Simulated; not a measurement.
# MnFeC4N4: from a guess to a relaxed structure, part 4 of 4

Where does this trial cell of MnFeC4N4 go when cell and atoms are let free?

DFT PBE, scalar-relativistic, plane waves, PAW.

## 5. Changed: lower_state_search off

input.yaml

```yaml
crystal:
  lattice:
    - [5.9705486458, 0.0, 0.0]
    - [0.0, 5.9705486458, 0.0]
    - [0.0, 0.0, 5.9705486458]
  atoms:
    - { symbol: Mn, position: [0.0, 0.0, 0.0], spin: 4.01 }
    - { symbol: Fe, position: [0.5, 0.5, 0.5], spin: 3.52 }
    - { symbol: C, position: [0.1985724871, 0.1985724871, 0.1985724871] }
    - { symbol: C, position: [0.1985724871, 0.8014275129, 0.8014275129] }
    - { symbol: C, position: [0.8014275129, 0.1985724871, 0.8014275129] }
    - { symbol: C, position: [0.8014275129, 0.8014275129, 0.1985724871] }
    - { symbol: "N", position: [0.3119322593, 0.3119322593, 0.3119322593] }
    - { symbol: "N", position: [0.3119322593, 0.6880677407, 0.6880677407] }
    - { symbol: "N", position: [0.6880677407, 0.3119322593, 0.6880677407] }
    - { symbol: "N", position: [0.6880677407, 0.6880677407, 0.3119322593] }
basis:
  ecutwfc: 420
kpoints:
  mp_grid: { grid: [6, 6, 6] }
hamiltonian:
  xc: pbe
scf:
  occupations: { method: gaussian, width: 0.1 }
  lower_state_search: "off"
output:
  forces: true
  eigenvalues: true
  stress: true
magnetization:
  spin_polarized: true
```

Command:

```console
$ dft run input.yaml --threads 1 --pin off --max-ram 2560MiB --backend cpu --events-out ev --progress --plain --runs-dir out
```

What it wrote:

```text
Warning: RAYON_NUM_THREADS=1 ignored (pool sized by the plan → 1); use --threads N
Engine: dft, aarch64-unknown-linux-gnu
Pseudopotentials: kind: paw
Pseudopotential: Mn, paw, valence charge 15, recommended cutoff 420 eV (normal), Mn.paw
Pseudopotential: Fe, paw, valence charge 16, recommended cutoff 420 eV (normal), Fe.paw
Pseudopotential: C, paw, valence charge 4, recommended cutoff 420 eV (normal), C.paw
Pseudopotential: N, paw, valence charge 5, recommended cutoff 420 eV (normal), N.paw
Functional definition: PBE
  parameter kappa = 0.804
  parameter beta = 0.06672455060314922
  exchange = pbe_x(kappa = kappa, mu = beta*pi^2/3)
  correlation = pbe_c(beta = beta)
Crystal: 10 atoms, lattice volume = 212.835 Å³
Basis set: ecut = 420 eV, 4139 PW (Γ), exchange–correlation on 80×80×80 points (8 copies of the dense FFT grid, shifted against one another)
Bands: 48, of which v1, the nominal top of the filled ones, is band 34 counted from 1 (33 counted from 0)
Symmetry: 24 space group operations
Space group: P-43m (ITA 215), of the structure as read, at distance tolerance 6.0e-5 Å
Magnetic group: BNS 215.70 (UNI 1572), of the structure as read, at distance tolerance 6.0e-5 Å
k-points: 20 of 216 (time reversal used)
Non-local potential: Mn, projectors of the file, l = 0: 3, l = 1: 2, l = 2: 3, l = 3: 1
Non-local potential: Fe, projectors of the file, l = 0: 3, l = 1: 2, l = 2: 3, l = 3: 1
Non-local potential: C, projectors of the file, l = 0: 2, l = 1: 2, l = 2: 1
Non-local potential: N, projectors of the file, l = 0: 2, l = 1: 2, l = 2: 1
PAW form: soft (Blöchl's): semilocal exchange-correlation on the pseudo side does not see the compensation charge
PAW one-centre angular grid: Mn, 590 points (default); XC on 64 Gauss nodes
PAW one-centre angular grid: Fe, 590 points (default); XC on 64 Gauss nodes
PAW one-centre angular grid: C, 110 points (default); XC on 64 Gauss nodes
PAW one-centre angular grid: N, 110 points (default); XC on 64 Gauss nodes
Initial density: superposition of atomic densities (chi_scale 0.1, normalization cell, long waves kept (reshape's long-wave potential 0.20 eV rms))
Starting moments: Σ|m| = 7.53 μB on 2 of 10 sites
Initial wavefunctions: pseudopotential atomic-orbital guess
Functional: x = pbe(κ = 0.804, μ = 0.2195149727645171), c = pbe(β = 0.06672455060314922)
SCF iter   1: F=—  HF=-10926.791362 eV  |F-HF|=—  |Δ(HF+E_count)|=         —  Δρ=1.38e-1 (↑6.35e-2 ↓1.38e-1)  dr2=1.16e2  dr2_m=3.80e0  M=7.000 μB ∫|m|=7.002 μB  β_m=0.30  ethr=3.10e-3  ⟨swp⟩=6.5  Hψ=8228  notcnv=0
preconditioner: auto → none  [metal: Δε(μ)=0.013 eV  Ē_g=10.517 eV  σ=0.100 eV  W_gap=0.07  n_scr=32 (ndim 8)  ℏωp=18.2 eV  f_vac=0.231  D(μ)=9.15/eV (n_scr^D=80)  sad-step TF]
SCF iter   2: F=—  HF=-10926.401425 eV  |F-HF|=—  |Δ(HF+E_count)|=   3.90e-1  Δρ=2.19e-1 (↑1.69e-1 ↓2.19e-1)  dr2=2.72e2  dr2_m=2.40e1  M=1.000 μB ∫|m|=1.835 μB  β_m=0.30  ethr=3.10e-3  ⟨swp⟩=4.3  Hψ=4534  notcnv=0  defer=236
SCF iter   3: F=—  HF=-10925.237327 eV  |F-HF|=—  |Δ(HF+E_count)|=    1.16e0  Δρ=1.90e-1 (↑1.90e-1 ↓1.44e-1)  dr2=2.88e2  dr2_m=1.32e1  M=2.001 μB ∫|m|=3.138 μB  β_m=0.30  ethr=3.10e-3  ⟨swp⟩=4.7  Hψ=4498  notcnv=0  defer=331
SCF iter   4: F=—  HF=-10915.083158 eV  |F-HF|=—  |Δ(HF+E_count)|=    1.02e1  Δρ=3.20e-2 (↑3.20e-2 ↓2.69e-2)  dr2=2.34e0  dr2_m=1.10e0  M=9.000 μB ∫|m|=9.000 μB  β_m=0.30  ethr=3.10e-3  ⟨swp⟩=3.6  Hψ=4189  notcnv=0  defer=312
Mixer restart at iter 4: flushing history
spin-set hold released at iteration 4 (the charge has settled, or the pull on large starting moments outlasts its swing): the magnetisation degrees of freedom join the quasi-Newton model from the next iteration; the mixer history was flushed
SCF iter   5: F=—  HF=-10914.966706 eV  |F-HF|=—  |Δ(HF+E_count)|=   1.16e-1  Δρ=2.72e-2 (↑1.48e-2 ↓2.72e-2)  dr2=1.74e0  dr2_m=5.11e-1  M=9.000 μB ∫|m|=9.002 μB  β_m=0.34  ethr=3.10e-3  ⟨swp⟩=3.3  Hψ=3269  notcnv=0  defer=233
SCF iter   6: F=—  HF=-10916.336931 eV  |F-HF|=—  |Δ(HF+E_count)|=    1.37e0  Δρ=7.99e-2 (↑4.79e-2 ↓7.99e-2)  dr2=3.81e1  dr2_m=2.55e0  M=6.269 μB ∫|m|=6.375 μB  β_m=0.21  ethr=2.59e-3  ⟨swp⟩=3.2  Hψ=3826  notcnv=0  defer=233  recentre
SCF iter   7: F=—  HF=-10915.037432 eV  |F-HF|=—  |Δ(HF+E_count)|=    1.30e0  Δρ=1.97e-2 (↑1.53e-2 ↓1.97e-2)  dr2=1.73e0  dr2_m=3.07e-1  M=9.000 μB ∫|m|=9.005 μB  β_m=0.19  ethr=2.59e-3  ⟨swp⟩=3.2  Hψ=3348  notcnv=0  defer=233
SCF iter   8: F=—  HF=-10915.036716 eV  |F-HF|=—  |Δ(HF+E_count)|=   7.16e-4  Δρ=1.01e-2 (↑9.43e-3 ↓1.01e-2)  dr2=1.73e-1  dr2_m=1.42e-1  M=9.000 μB ∫|m|=9.007 μB  β_m=0.24  ethr=2.58e-3  ⟨swp⟩=1.7  Hψ=2417  notcnv=0  defer=233
SCF iter   9: F=—  HF=-10915.080992 eV  |F-HF|=—  |Δ(HF+E_count)|=   4.43e-2  Δρ=7.24e-3 (↑7.24e-3 ↓6.36e-3)  dr2=8.55e-2  dr2_m=7.03e-2  M=9.000 μB ∫|m|=9.010 μB  β_m=0.62  ethr=2.58e-4  ⟨swp⟩=2.0  Hψ=1949  notcnv=0  defer=233
SCF iter  10: F=—  HF=-10915.108249 eV  |F-HF|=—  |Δ(HF+E_count)|=   2.73e-2  Δρ=3.66e-3 (↑3.61e-3 ↓3.66e-3)  dr2=7.96e-2  dr2_m=8.74e-3  M=9.000 μB ∫|m|=9.015 μB  β_m=0.44  ethr=1.28e-4  ⟨swp⟩=2.5  Hψ=3085  notcnv=0  defer=233
SCF iter  11: F=—  HF=-10915.091832 eV  |F-HF|=—  |Δ(HF+E_count)|=   1.64e-2  Δρ=2.79e-3 (↑2.79e-3 ↓2.57e-3)  dr2=6.83e-3  dr2_m=1.25e-2  M=9.000 μB ∫|m|=9.014 μB  β_m=0.47  ethr=1.19e-4  ⟨swp⟩=2.0  Hψ=2700  notcnv=0  defer=233
SCF iter  12: F=—  HF=-10915.094037 eV  |F-HF|=—  |Δ(HF+E_count)|=   2.21e-3  Δρ=2.12e-3 (↑2.12e-3 ↓1.80e-3)  dr2=6.41e-3  dr2_m=6.35e-3  M=9.000 μB ∫|m|=9.015 μB  β_m=0.73  ethr=1.02e-5  ⟨swp⟩=1.3  Hψ=1718  notcnv=0  defer=233
SCF iter  13: F=—  HF=-10915.095320 eV  |F-HF|=—  |Δ(HF+E_count)|=   1.28e-3  Δρ=1.05e-3 (↑1.05e-3 ↓8.96e-4)  dr2=3.48e-3  dr2_m=1.23e-3  M=9.000 μB ∫|m|=9.016 μB  β_m=0.87  ethr=9.57e-6  ⟨swp⟩=1.0  Hψ=1697  notcnv=0  defer=233
SCF iter  14: F=—  HF=-10915.095318 eV  |F-HF|=—  |Δ(HF+E_count)|=   1.81e-6  Δρ=6.24e-4 (↑1.17e-4 ↓6.24e-4)  dr2=1.59e-3  dr2_m=1.59e-4  M=9.000 μB ∫|m|=9.016 μB  β_m=0.93  ethr=5.19e-6  ⟨swp⟩=1.5  Hψ=2056  notcnv=0  defer=233
SCF iter  15: F=—  HF=-10915.095251 eV  |F-HF|=—  |Δ(HF+E_count)|=   6.66e-5  Δρ=3.21e-4 (↑2.15e-4 ↓3.21e-4)  dr2=5.90e-4  dr2_m=3.07e-5  M=9.000 μB ∫|m|=9.016 μB  β_m=0.71  ethr=2.37e-6  ⟨swp⟩=1.5  Hψ=1717  notcnv=0  defer=233
SCF iter  16: F=—  HF=-10915.095304 eV  |F-HF|=—  |Δ(HF+E_count)|=   5.32e-5  Δρ=3.84e-4 (↑3.84e-4 ↓2.01e-4)  dr2=7.23e-4  dr2_m=2.59e-5  M=9.000 μB ∫|m|=9.016 μB  β_m=0.51  ethr=8.80e-7  ⟨swp⟩=2.0  Hψ=3089  notcnv=0  defer=233
SCF iter  17: F=—  HF=-10915.095201 eV  |F-HF|=—  |Δ(HF+E_count)|=   1.03e-4  Δρ=1.54e-4 (↑1.54e-4 ↓8.52e-5)  dr2=1.17e-4  dr2_m=4.44e-6  M=9.000 μB ∫|m|=9.016 μB  β_m=0.76  ethr=8.80e-7  ⟨swp⟩=1.5  Hψ=1896  notcnv=0  defer=233
SCF iter  18: F=—  HF=-10915.095182 eV  |F-HF|=—  |Δ(HF+E_count)|=   1.91e-5  Δρ=4.24e-5 (↑4.24e-5 ↓2.23e-5)  dr2=8.05e-6  dr2_m=3.96e-7  M=9.000 μB ∫|m|=9.016 μB  β_m=0.62  ethr=1.75e-7  ⟨swp⟩=2.0  Hψ=1922  notcnv=0  defer=233
SCF iter  19: F=—  HF=-10915.095258 eV  |F-HF|=—  |Δ(HF+E_count)|=   7.55e-5  Δρ=6.78e-6 (↑4.68e-6 ↓6.78e-6)  dr2=1.44e-7  dr2_m=3.16e-8  M=9.000 μB ∫|m|=9.016 μB  β_m=0.61  ethr=1.20e-8  ⟨swp⟩=2.0  Hψ=2448  notcnv=0  defer=233
SCF iter  20: F=-10915.095258 eV  HF=-10915.095258 eV  |F-HF|=4.80e-8  |Δ(HF+E_count)|=   3.47e-9  Δρ=4.08e-6 (↑1.37e-6 ↓4.08e-6)  dr2=5.84e-8  dr2_m=6.74e-9  M=9.000 μB ∫|m|=9.016 μB  ethr=1.49e-10  ⟨swp⟩=12.4  Hψ=9338  notcnv=0
SCF 1 converged in 20 iterations: F = -10915.095258 eV  dr2 = 5.84e-8
SCF converged after 20 iterations
Magnetization: 9.0000 μB (38.0000 up, 29.0000 down)
Absolute magnetization: 9.0164 μB (∫|ρ↑−ρ↓|, with the PAW one-centre terms)
Spin contamination: 0.0453 ħ² per cell (⟨S²⟩ above its minimum at these occupations)
Per-site moments (μB) at R_I (Å): [(3.5824175437030874, 0.8470672611619445), (3.189165474168139, 0.802256286126074), (0.012335096245316602, 0.4835682584518322), (0.012335096245316651, 0.4835682584518325), (0.012335096245316568, 0.4835682584518325), (0.012335096245316543, 0.4835682584518325), (0.05039075080461652, 0.4835682584518322), (0.05039075080461661, 0.4835682584518325), (0.05039075080461668, 0.4835682584518325), (0.05039075080461667, 0.4835682584518325)]
Free energy (F): -10915.095258 eV
Harris-Foulkes:  -10915.095258 eV  (|F-HF|=4.80e-8)
Internal energy: -10915.053562 eV  (E = F + TS)
E sigma→0 (E₀):  -10915.074410 eV
Entropy (-TS):   -0.041695 eV (-4.170 meV/atom)
Fermi energy:    0.999359 eV
--- Per-component energies (eV) ---
  E_band       = -1200.024948
  E_kinetic    = 1489.835947
  E_local      = -9938.049748  (includes V_loc(G=0)·N_el)
  E_nonlocal   = 774.936596
  E_hartree    = 3994.800433
  E_xc         = -644.214993
  E_vxc        = -812.898431  (∫ρ·V_xc dr)
  E_paw        = -3576.022833  (= ΣΔE_a)
  E_vpaw       = -703.451085  (= ΣTr[D̂ρ^β])
  E_aug_tail   = 0.001212  (compensation charges beyond the density's cutoff)
  E_ewald      = -3016.340177
  E_smearing   = -0.041695  (= −TS)
  E_closure    = -0.000000  (closes the sum)
  Σ components = -10915.095258   (vs F -10915.095258, Δ=0.00e0)
--- Forces (eV/Å), atoms counted from 1 ---
  atom   1  Mn    -0.00000000     0.00000000     0.00000000
  atom   2  Fe    -0.00000000    -0.00000000    -0.00000000
  atom   3  C      0.15058755     0.15058755     0.15058755
  atom   4  C      0.15058755    -0.15058755    -0.15058755
  atom   5  C     -0.15058755     0.15058755    -0.15058755
  atom   6  C     -0.15058755    -0.15058755     0.15058755
  atom   7  N     -0.14510951    -0.14510951    -0.14510951
  atom   8  N     -0.14510951     0.14510951     0.14510951
  atom   9  N      0.14510951    -0.14510951     0.14510951
  atom  10  N      0.14510951     0.14510951    -0.14510951
  max |Σ_I F_I| component: 5.55e-17 eV/Å
--- Stress (GPa, compression-positive) ---
        0.629464       0.000000       0.000000
        0.000000       0.629464      -0.000000
        0.000000      -0.000000       0.629464
  P = ⅓ Tr σ = 0.6295 GPa (6.295 kbar)
--- Band table (eV; the first three rows and the last of 40) ---
  k-point 0 ↑: bands = ["-88.6633", "-80.2251", "-54.6934", "-54.6934", "-54.6934", "-48.9500", "-48.9500", "-48.9500", "-16.9190", "-16.7933", "-16.7933", "-16.7933", "-7.4907", "-6.6495", "-6.6495", "-6.6495", "-5.0074", "-4.0097", "-4.0097", "-4.0097", "-3.9142", "-3.9142", "-3.2273", "-3.2273", "-3.2273", "-2.7537", "-2.7537", "-2.7537", "-1.9034", "-1.9034", "-0.8476", "-0.8476", "-0.7784", "-0.7784", "-0.7784", "-0.0505", "-0.0505", "-0.0505", "4.7722", "4.7722", "4.7722", "5.3580", "5.3580", "6.0502", "6.0723", "6.0723", "6.0723", "9.1889"]
  k-point 1 ↑: bands = ["-88.6633", "-80.2251", "-54.6934", "-54.6934", "-54.6934", "-48.9500", "-48.9500", "-48.9500", "-16.9132", "-16.7991", "-16.7932", "-16.7932", "-7.4576", "-6.7144", "-6.6497", "-6.6497", "-4.9557", "-4.0220", "-4.0140", "-4.0140", "-3.8815", "-3.8745", "-3.2883", "-3.2102", "-3.2102", "-2.8824", "-2.7773", "-2.7773", "-1.8549", "-1.7723", "-1.0446", "-0.8886", "-0.8351", "-0.8351", "-0.6531", "-0.0030", "0.0511", "0.0511", "4.7678", "4.7678", "4.8092", "5.3325", "5.3738", "5.9919", "5.9919", "6.0402", "6.1985", "8.8523"]
  k-point 2 ↑: bands = ["-88.6633", "-80.2251", "-54.6934", "-54.6934", "-54.6934", "-48.9500", "-48.9500", "-48.9500", "-16.8994", "-16.8130", "-16.7931", "-16.7931", "-7.3723", "-6.8578", "-6.6499", "-6.6499", "-4.8535", "-4.0502", "-4.0223", "-4.0223", "-3.7907", "-3.7708", "-3.4325", "-3.1714", "-3.1714", "-3.1162", "-2.8287", "-2.8287", "-1.7293", "-1.5251", "-1.2961", "-1.0039", "-0.9203", "-0.9203", "-0.5638", "0.0774", "0.2285", "0.2285", "4.7555", "4.7555", "4.9106", "5.2554", "5.4107", "5.8373", "5.8373", "5.9711", "6.6207", "8.0385"]
  k-point 19 ↓: bands = ["-84.6156", "-75.8193", "-50.7391", "-50.7391", "-50.7391", "-44.6334", "-44.6334", "-44.6334", "-16.6994", "-16.6351", "-16.6351", "-16.6351", "-7.1868", "-6.1448", "-6.1448", "-6.1448", "-4.3258", "-3.3334", "-3.3334", "-3.3334", "-3.1243", "-3.1243", "-3.1243", "-2.9964", "-2.9964", "-2.4630", "-2.4630", "-2.4630", "0.8872", "0.8872", "2.1189", "2.1189", "2.1189", "2.5075", "2.5075", "3.0245", "3.0245", "3.0245", "6.0896", "6.0896", "6.0896", "6.1699", "6.1699", "6.1699", "6.4369", "6.4369", "8.3075", "8.3075"]
```

It took 78 s on 1 thread of Arm Neoverse V1, shared host; peak memory 0.6 GiB.

| run | ending | energy change | pressure (GPa) | gap (eV) | abs. moment (μB) | force (eV/Å) | cycles | time |
| --- | --- | --- | --- | --- | --- | --- | --- | --- |
| step 4 | converged | 0 | 0.0 | 0.00 | 8.52 | 0.01 | - | 7.5 min |
| variant | converged | +15.7 meV/atom | 0.6 | 0.00 | 9.02 | 0.26 | 20 | 78 s |

Changing the search for lower states moves the energy by +15.7 meV/atom, and the pressure goes from 0.0 to 0.6 GPa, the absolute moment goes from 8.52 to 9.02 μB and the largest force goes from 0.01 to 0.26 eV/Å. The runs ended in different states; step 4 is the lower.

## 6. Results

What follows sums up all 4 parts. Changes of volume or cell count from the first structure of part 1.

| quantity | value |
| --- | --- |
| symmetry at the end (tolerance 0.05 Å) | space group P-43m (No. 215) |
| conventional cell | a = 5.971 Å, b = 5.971 Å, c = 5.971 Å, α = 90.00°, β = 90.00°, γ = 90.00° |
| volume | 21.28 Å³/atom |
| energy over the elements (uncorrected; H, N, O, F and Cl as molecules) | +0.39 eV/atom |
| gap on the mesh | none (metal) |
| total moment | 1.00 μB/cell |

**Reading.** The space group P-43m (No. 215) is kept, and the volume per atom grows by 1.9 % from the first guess. The formation energy is positive, so the separate elements lie lower. No finished test with a distortion of lower symmetry is shown, so the end may be a saddle point. 
